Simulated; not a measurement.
**Pt2F: one candidate structure**

Where does Pt2F go from the start given, anti-CaC2 type (I4/mmm, No. 139)?

Program: an electronic-structure code. Level of theory: DFT PBE, scalar-relativistic, plane waves, PAW. These are calculated values, not measurements.

1 further run of the same task is left out (set aside as unsound or not needed).

## 1. The structure to begin with

Symmetry: I4/mmm, No. 139, tetragonal system. The conventional cell has a = 3.749 Å, b = 3.749 Å, c = 6.149 Å, α = 90.00°, β = 90.00°, γ = 90.00°. Pt (site symmetry 4mm) is surrounded by 1 Pt at 1.14 Å. F (site symmetry 4/mmm) has 10 Pt at 2.50 to 2.71 Å as nearest neighbours.

Coordinates:

```
Pt F
1.0
    -1.87452    1.87452    3.07440
     1.87452   -1.87452    3.07440
     1.87452    1.87452   -3.07440
Pt F
2 1
Direct
  0.59300 0.59300 0.00000
  0.40700 0.40700 0.00000
  0.00000 0.00000 0.00000
```

## 2. Quick check of gap, pressure and forces

Contents of input.yaml:

```yaml
crystal:
  lattice:
    - [-1.8745160727, 1.8745160727, 3.0743991115]
    - [1.8745160727, -1.8745160727, 3.0743991115]
    - [1.8745160727, 1.8745160727, -3.0743991115]
  atoms:
    - { symbol: Pt, position: [0.593, 0.593, 0.0] }
    - { symbol: Pt, position: [0.407, 0.407, 0.0] }
    - { symbol: F, position: [0.0, 0.0, 0.0] }
basis:
  ecutwfc: 420
kpoints:
  mp_grid: { grid: [6, 6, 6] }
hamiltonian:
  xc: pbe
scf:
  occupations: { method: gaussian, width: 0.1 }
  lower_state_search: "off"
output:
  forces: true
  stress: true
  eigenvalues: true
```

Run with:

```console
> dft run input.yaml --threads 1 --pin off --max-ram 2560MiB --backend cpu --events-out ev --progress --plain --runs-dir out
```

The log of the run (excerpt; [...] marks lines left out):

```text
Warning: RAYON_NUM_THREADS=1 ignored (pool sized by the plan → 1); use --threads N
[...]
Pseudopotentials: kind: paw
Pseudopotential: Pt, paw, valence charge 18, recommended cutoff 420 eV (normal), Pt.paw
Pseudopotential: F, paw, valence charge 7, recommended cutoff 420 eV (normal), F.paw
Functional definition: PBE
[...]
Crystal: 3 atoms, lattice volume = 43.211 Å³
Basis set: ecut = 420 eV, 831 PW (Γ), exchange–correlation on 60×60×60 points (8 copies of the dense FFT grid, shifted against one another)
Bands: 26, of which v1, the nominal top of the filled ones, is band 22 counted from 1 (21 counted from 0)
Symmetry: 16 space group operations
Space group: I4/mmm (ITA 139), of the structure as read, at distance tolerance 3.5e-5 Å
[...]
SCF iter   9: F=-25662.861806 eV  HF=-25662.861806 eV  |F-HF|=6.40e-9  |Δ(HF+E_count)|=   1.15e-7  Δρ=7.58e-6  dr2=2.61e-8  ethr=2.33e-10  ⟨swp⟩=7.7  Hψ=3928  notcnv=0
[...]
SCF converged after 9 iterations
Free energy (F): -25662.861806 eV
[...]
E sigma→0 (E₀):  -25662.854259 eV
Entropy (-TS):   -0.015094 eV (-5.031 meV/atom)
Fermi energy:    20.059029 eV
[...]
--- Forces (eV/Å), atoms counted from 1 ---
  atom   1  Pt     0.00000000    -0.00000000   889.64323900
  atom   2  Pt    -0.00000000    -0.00000000  -889.64323900
  atom   3  F      0.00000000     0.00000000     0.00000000
[...]
--- Stress (GPa, compression-positive) ---
        8.278528       0.000000      -0.000000
        0.000000       8.278528       0.000000
        0.000000      -0.000000    3786.339181
  P = ⅓ Tr σ = 1267.6321 GPa (12676.321 kbar)
--- Band table (eV; the first three rows and the last of 30) ---
[... band rows left out ...]
[...]
```

Wall time 2.6 s (1 thread of Arm Neoverse V2, shared host); peak memory 0.31 GiB.

The probe gives pressure 1267.6 GPa, largest force 889.64 eV/Å, gap on this mesh none (metal). Stress or forces are large, so a loose relaxation on a coarse mesh comes first.

(Part 1 of 3 ends here.)
